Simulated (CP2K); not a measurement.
# PM6 run of CH7B3S (SMILES BCBSB)

Aim: the energy change on altering one bond length of CH7B3S at PM6, from 2 runs. 

The calculation is run with CP2K 2026.2.

3 further runs of the same task are left out: 3 set aside as unsound or not needed.

**1. The structure to begin with**

CH7B3S: 12 atoms, total charge 0, spin state singlet. SMILES: `BCBSB`. The coordinates come from a GFN2-xTB relaxation. This is one conformer, not always the lowest.

Bond lengths: B1–C2 1.570 Å, C2–B3 1.573 Å, B3–S4 1.800 Å, S4–B5 1.769 Å, B1–H6 1.169 Å, B1–H7 1.170 Å, C2–H8 1.090 Å, C2–H9 1.089 Å, B3–H10 1.170 Å, B5–H11 1.167 Å, B5–H12 1.166 Å. Some angles: B1–C2–B3 105.8°, C2–B3–S4 125.5°, B3–S4–B5 109.4°, B1–C2–H8 110.1°, B1–C2–H9 111.7°, B3–C2–H8 107.9°, B3–C2–H9 112.1°, C2–B1–H6 119.9°, C2–B1–H7 120.4°, C2–B3–H10 120.6°.

**2. The energy at PM6**

Input file gas.inp:

```
&GLOBAL
  PROJECT gas
  RUN_TYPE ENERGY
  PRINT_LEVEL MEDIUM
&END

&FORCE_EVAL
  METHOD Quickstep
  &DFT
    CHARGE 0
    MULTIPLICITY 1
    &QS
      METHOD PM6
      EPS_DEFAULT 1.0E-10
      &SE
        &COULOMB
          CUTOFF [angstrom] 50
          RC_RANGE [angstrom] 0
        &END
        &EXCHANGE
          CUTOFF [angstrom] 50
          RC_RANGE [angstrom] 0
        &END
      &END
    &END
    &POISSON
      PERIODIC NONE
      POISSON_SOLVER ANALYTIC
    &END
    &SCF
      SCF_GUESS ATOMIC
      EPS_SCF 1.0E-06
      MAX_SCF 150
      &DIAGONALIZATION
        ALGORITHM STANDARD
      &END
      &MIXING
        METHOD DIRECT_P_MIXING
        ALPHA 0.4
      &END
    &END
    &PRINT
      &MOMENTS
        PERIODIC F
        REFERENCE COM
        MAX_MOMENT 1
      &END
      &MO ON
        ENERGIES T
        OCCUPATION_NUMBERS T
        NDIGITS 6
        &EACH
          QS_SCF 0
        &END
        ADD_LAST NUMERIC
      &END
      &HIRSHFELD OFF
      &END
    &END
  &END
  &SUBSYS
    &CELL
      ABC [angstrom] 12 12.3 12.9
      PERIODIC NONE
    &END
    &COORD
      B      5.001825     7.228275     7.740830
      C      5.973715     6.013175     7.946800
      B      7.057275     6.133095     6.812540
      S      6.980815     5.326475     5.204800
      B      5.407555     4.539885     5.015980
      H      5.301005     8.287625     8.135200
      H      3.993355     7.087865     7.163900
      H      6.482695     6.099335     8.906780
      H      5.444575     5.062665     7.909020
      H      8.006645     6.800195     6.962960
      H      5.211265     4.012375     3.993220
      H      4.604325     4.547365     5.861260
    &END
  &END
&END
```

Run with:

```bash
$ OMP_NUM_THREADS=1 cp2k.psmp -i gas.inp > gas.out 2>&1
```

Output:

```text
CP2K| version string:                                       CP2K version 2026.2
[...]
 GLOBAL| Method name                                                        CP2K
[...]
 GLOBAL| Run type                                                         ENERGY
[...]
                             - Atoms:                                         12
[...]
                             - Spherical basis functions:                     32
[...]
 Number of electrons:                                                         26
[...]
     1 P_Mix/Diag. 0.40E+00    0.0     0.71574652       -14.0480399822 -1.40E+01
[...]
    21 DIIS/Diag.  0.18E-06    0.0     0.00000036       -20.4929349053 -3.49E-12
  *** SCF run converged in    21 steps ***
  Core-core repulsion energy [eV]:                           1504.40330595704427
  Core Hamiltonian energy [eV]:                              -823.21222815596741
  Two-electron integral energy [eV]:                        -2477.66439171089405
  Electronic energy [eV]:                                   -2062.04442401141432
  Total energy [eV]:                                         -557.64111805437017
  Atomic reference energy [eV]:                               558.04224507738070
  Heat of formation [kcal/mol]:                                 9.25020963369341
[...]
 SE_DIPOLE| Moment [Debye]          0.53856267      -0.01020725      -1.28646050
 SE_DIPOLE| Derivative [a.u.]       0.00000000       0.00000000       0.00000000
 ENERGY| Total FORCE_EVAL ( QS ) energy [hartree]            -20.492934905257030
[...]
```

Wall time 0.88 s (1 thread of Intel Xeon 6975P-C (Granite Rapids), shared host); peak memory 0.18 GiB.

**3. The distorted shape**

Input file gas.inp:

```
&GLOBAL
   PROJECT_NAME gas
   RUN_TYPE ENERGY
   PRINT_LEVEL MEDIUM
&END GLOBAL
&FORCE_EVAL
   METHOD QUICKSTEP
   &DFT
      CHARGE 0
      MULTIPLICITY 1
      ! Quickstep
      &QS
         METHOD PM6
         EPS_DEFAULT 1.0E-10
         &SE
            &COULOMB
               CUTOFF [angstrom] 50
               RC_RANGE [angstrom] 0
            &END COULOMB
            &EXCHANGE
               CUTOFF [angstrom] 50
               RC_RANGE [angstrom] 0
            &END EXCHANGE
         &END SE
      &END QS
      &POISSON
         PERIODIC NONE
         POISSON_SOLVER ANALYTIC
      &END POISSON
      ! self-consistent field
      &SCF
         SCF_GUESS ATOMIC
         EPS_SCF 1.0E-06
         MAX_SCF 150
         &DIAGONALIZATION
            ALGORITHM STANDARD
         &END DIAGONALIZATION
         &MIXING
            METHOD DIRECT_P_MIXING
            ALPHA 0.4
         &END MIXING
      &END SCF
      ! extra output
      &PRINT
         &MOMENTS
            PERIODIC F
            REFERENCE COM
            MAX_MOMENT 1
         &END MOMENTS
         &MO ON
            ENERGIES T
            OCCUPATION_NUMBERS T
            NDIGITS 6
            &EACH
               QS_SCF 0
            &END EACH
            ADD_LAST NUMERIC
         &END MO
         &HIRSHFELD OFF
         &END HIRSHFELD
      &END PRINT
   &END DFT
   ! structure
   &SUBSYS
      ! vacuum box
      &CELL
         ABC [angstrom] 12 12.3 12.9
         PERIODIC NONE
      &END CELL
      &COORD
         B      5.001825     7.228275     7.740830
         C      5.973715     6.013175     7.946800
         B      7.057275     6.133095     6.812540
         S      6.980815     5.326475     5.204800
         B      5.407555     4.539885     5.015980
         H      5.301005     8.287625     8.135200
         H      3.993355     7.087865     7.163900
         H      6.482695     6.099335     8.906780
         H      5.259380     4.729994     7.895797
         H      8.006645     6.800195     6.962960
         H      5.211265     4.012375     3.993220
         H      4.604325     4.547365     5.861260
      &END COORD
   &END SUBSYS
&END FORCE_EVAL
```

Run with:

```bash
$ OMP_NUM_THREADS=1 cp2k.psmp gas.inp > gas.out
```

Output:

```text
CP2K| version string:                                       CP2K version 2026.2
[...]
 GLOBAL| Method name                                                        CP2K
[...]
 GLOBAL| Run type                                                         ENERGY
[...]
                             - Atoms:                                         12
[...]
                             - Spherical basis functions:                     32
[...]
 Number of electrons:                                                         26
[...]
     1 P_Mix/Diag. 0.40E+00    0.0     0.72725307       -14.1811916740 -1.42E+01
[...]
    21 DIIS/Diag.  0.20E-06    0.0     0.00000062       -20.4465780119 -1.91E-12
  *** SCF run converged in    21 steps ***
  Core-core repulsion energy [eV]:                           1489.31511352810799
  Core Hamiltonian energy [eV]:                              -818.95785013759519
  Two-electron integral energy [eV]:                        -2453.47389244988608
  Electronic energy [eV]:                                   -2045.69479636253845
  Total energy [eV]:                                         -556.37968283443024
  Atomic reference energy [eV]:                               558.04224507738070
  Heat of formation [kcal/mol]:                                38.33959916470732
[...]
 SE_DIPOLE| Moment [Debye]          0.68154453       0.29663117      -1.37055549
 SE_DIPOLE| Derivative [a.u.]       0.00000000       0.00000000       0.00000000
 ENERGY| Total FORCE_EVAL ( QS ) energy [hartree]            -20.446578011885141
[...]
```

Run time: 0.84 s. Hardware: 1 thread of Intel Xeon 6975P-C (Granite Rapids), shared host; peak memory 0.19 GiB.

**4. Outcome**

At PM6:

```
                                                         quantity          value
                                        first shape: total energy   -20.49293 Eh
                                       first shape: dipole moment         1.39 D
                                         first shape: HOMO energy       -9.77 eV
                                   first shape: heat of formation   9.3 kcal/mol
                                    distorted shape: total energy   -20.44658 Eh
                                   distorted shape: dipole moment         1.56 D
                                     distorted shape: HOMO energy       -9.73 eV
                               distorted shape: heat of formation  38.3 kcal/mol
energy change with the C2–H9 bond stretched from 1.089 to 1.469 Å       1.261 eV
```

**Reading.** With the C2–H9 bond stretched from 1.089 to 1.469 Å the energy rises by 1.26 eV (122 kJ/mol). The first shape isn't relaxed at this level, so the change isn't measured from a minimum.
